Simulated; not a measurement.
**CH6GeOSi: energies of removing a hydrogen, by script**

Wanted for CH6GeOSi: energies of removing a hydrogen.

All numbers are computed with an electronic-structure code, driven from Python. Level of theory: r2SCAN/6-31G*.

## 1. Starting point

Bond lengths: Si1–Ge2 2.255 Å, Ge2–C3 1.894 Å, Ge2–O4 1.911 Å, C3–O4 1.323 Å, Si1–H5 1.489 Å, Si1–H6 1.524 Å, Si1–H7 1.498 Å, Ge2–H8 1.511 Å, C3–H9 1.129 Å, C3–H10 1.149 Å. Angles (14 of 19 angles, heavy atoms first): Si1–Ge2–C3 114.6°, Si1–Ge2–O4 106.9°, C3–Ge2–O4 40.7°, Ge2–C3–O4 70.3°, Ge2–O4–C3 68.9°, Si1–Ge2–H8 121.9°, C3–Ge2–H8 121.8°, O4–Ge2–H8 106.6°, Ge2–Si1–H5 112.2°, Ge2–Si1–H6 110.7°, Ge2–Si1–H7 111.2°, Ge2–C3–H9 118.2°, Ge2–C3–H10 116.7°, O4–C3–H9 113.3°.

No structure file is read: the coordinates are typed or built in the script.

## 2. Script

run_bde.py

```python
# -*- coding: utf-8 -*-
"""Cost of removing each kind of hydrogen from CH6GeOSi, fragments frozen."""

import dft as az


def single_point(molecule, charge=0, unpaired=0):
    calc = (
        molecule.calculation()
        .basis(gaussian="6-31G*")  # atom-centred Gaussian functions
        .functional("r2SCAN")
        .accuracy("medium")  # preset for grids and thresholds
        .scf(lower_state_search="off")
    )
    if charge:
        calc = calc.charge(charge)
    if unpaired:
        calc = calc.spin("collinear", total=unpaired)
    report = calc.run().report
    if report["published_state_doubts"]:
        print("  doubts:", report["published_state_doubts"])
    return report["free_energy_ev"]

GEOMETRY = """
Si   -1.19620    0.91700   -0.82210
Ge   -0.30490   -0.69170    0.48210
C     1.54150   -0.47920    0.84650
O     1.38520   -1.15310   -0.28170
H    -1.27620    0.50340   -2.25060
H    -2.61360    1.25140   -0.37280
H    -0.40940    2.18820   -0.72870
H    -1.02600   -1.99210    0.75250
H     2.00030    0.54160    0.69760
H     1.98230   -1.13670    1.68000
"""

def without(molecule, index):
    rest = az.Crystal.molecule()
    for i, site in enumerate(molecule.cartesian_sites):
        if i != index:
            rest = rest.atom(site.symbol, site.position_ang)
    return rest

mol = az.Crystal.molecule()
for line in GEOMETRY.strip().splitlines():
    symbol, *xyz = line.split()
    mol = mol.atom(symbol, [float(v) for v in xyz])

whole = single_point(mol, 0)
hydrogen = single_point(az.Crystal.molecule().atom("H", (0, 0, 0)), 0, 1)
print(f"E(molecule) = {whole:.5f} eV, E(H) = {hydrogen:.5f} eV")
for index in [6, 7, 9]:
    radical = single_point(without(mol, index), 0, 1)
    print(f"H{index}: homolysis {(radical + hydrogen - whole):.3f} eV")
```

## 3. The calls as engine input

The engine receives this input (first run):

```yaml
crystal:
  periodic: [false, false, false]
  atoms:
    - { symbol: Si, position_ang: [-1.1962, 0.917, -0.8221] }
    - { symbol: Ge, position_ang: [-0.3049, -0.6917, 0.4821] }
    - { symbol: C, position_ang: [1.5415, -0.4792, 0.8465] }
    - { symbol: O, position_ang: [1.3852, -1.1531, -0.2817] }
    - { symbol: H, position_ang: [-1.2762, 0.5034, -2.2506] }
    - { symbol: H, position_ang: [-2.6136, 1.2514, -0.3728] }
    - { symbol: H, position_ang: [-0.4094, 2.1882, -0.7287] }
    - { symbol: H, position_ang: [-1.026, -1.9921, 0.7525] }
    - { symbol: H, position_ang: [2.0003, 0.5416, 0.6976] }
    - { symbol: H, position_ang: [1.9823, -1.1367, 1.68] }
accuracy: medium
basis:
  gaussian:
    orbitals: "6-31G*"
hamiltonian:
  xc: r2scan
scf:
  lower_state_search: "off"
```

## 4. The run

Started as:

```
> python run_bde.py
```

What it wrote:

```text
E(molecule) = -67564.94349 eV, E(H) = -13.55744 eV
H6: homolysis 3.857 eV
H7: homolysis 3.436 eV
H9: homolysis 4.170 eV
```

It took 22 s on 1 thread of Arm Neoverse V2, shared host; peak memory 0.2 GiB.

## 5. Inputs of later runs

The engine's inputs for some of the other runs:

Run 2, against run 1:

```diff
@@ -4,10 +4 @@
-    - { symbol: Si, position_ang: [-1.1962, 0.917, -0.8221] }
-    - { symbol: Ge, position_ang: [-0.3049, -0.6917, 0.4821] }
-    - { symbol: C, position_ang: [1.5415, -0.4792, 0.8465] }
-    - { symbol: O, position_ang: [1.3852, -1.1531, -0.2817] }
-    - { symbol: H, position_ang: [-1.2762, 0.5034, -2.2506] }
-    - { symbol: H, position_ang: [-2.6136, 1.2514, -0.3728] }
-    - { symbol: H, position_ang: [-0.4094, 2.1882, -0.7287] }
-    - { symbol: H, position_ang: [-1.026, -1.9921, 0.7525] }
-    - { symbol: H, position_ang: [2.0003, 0.5416, 0.6976] }
-    - { symbol: H, position_ang: [1.9823, -1.1367, 1.68] }
+    - { symbol: H, position_ang: [0.0, 0.0, 0.0] }
@@ -19,0 +11,3 @@
+magnetization:
+  spin_polarized: true
+  initial_magnetization: 1.0
```

Run 4, against run 1:

```diff
@@ -11 +10,0 @@
-    - { symbol: H, position_ang: [-1.026, -1.9921, 0.7525] }
@@ -19,0 +19,3 @@
+magnetization:
+  spin_polarized: true
+  initial_magnetization: 1.0
```

Run 5, against run 1:

```diff
@@ -13 +12,0 @@
-    - { symbol: H, position_ang: [1.9823, -1.1367, 1.68] }
@@ -19,0 +19,3 @@
+magnetization:
+  spin_polarized: true
+  initial_magnetization: 1.0
```

## 6. What the script built

Run 5 starts from these 9 atoms:

```xyz
9

Si   -1.196    0.917   -0.822
Ge   -0.305   -0.692    0.482
C     1.542   -0.479    0.847
O     1.385   -1.153   -0.282
H    -1.276    0.503   -2.251
H    -2.614    1.251   -0.373
H    -0.409    2.188   -0.729
H    -1.026   -1.992    0.752
H     2.000    0.542    0.698
```

## 7. Run by run

The 5 runs, in the order started:

| run | system | unpaired or total moment | energy (eV) | <S²> | SCF cycles | CPU time (s) |
| --- | --- | --- | --- | --- | --- | --- |
| 1 | CH6GeOSi | not set | -67564.9435 | 0.00 | 18 | 2.7 |
| 2 | H | 1 | -13.5574 | 0.75 | 7 | 0.22 |
| 3 | CH5GeOSi | 1 | -67547.5287 | 0.75 | 25 | 6.2 |
| 4 | CH5GeOSi | 1 | -67547.9505 | 0.75 | 25 | 6.3 |
| 5 | CH5GeOSi | 1 | -67547.2156 | 0.76 | 25 | 6.2 |

Totals carry meaning only in balanced differences at one level of theory.

## 8. What came out

| quantity | value |
| --- | --- |
| weakest bond to hydrogen among those tried (homolysis) | H7 (counted from 0), 3.436 eV |
| runs compared | 5 |

In words: The fragments aren't relaxed and zero-point energy is left out, so these aren't bond dissociation enthalpies. All 5 runs converged, in 7 to 25 cycles. The geometry is a force-field or estimated start, not a minimum of this method, and the basis set is short of its limit. All parts are taken at fixed geometry, without zero-point energy.
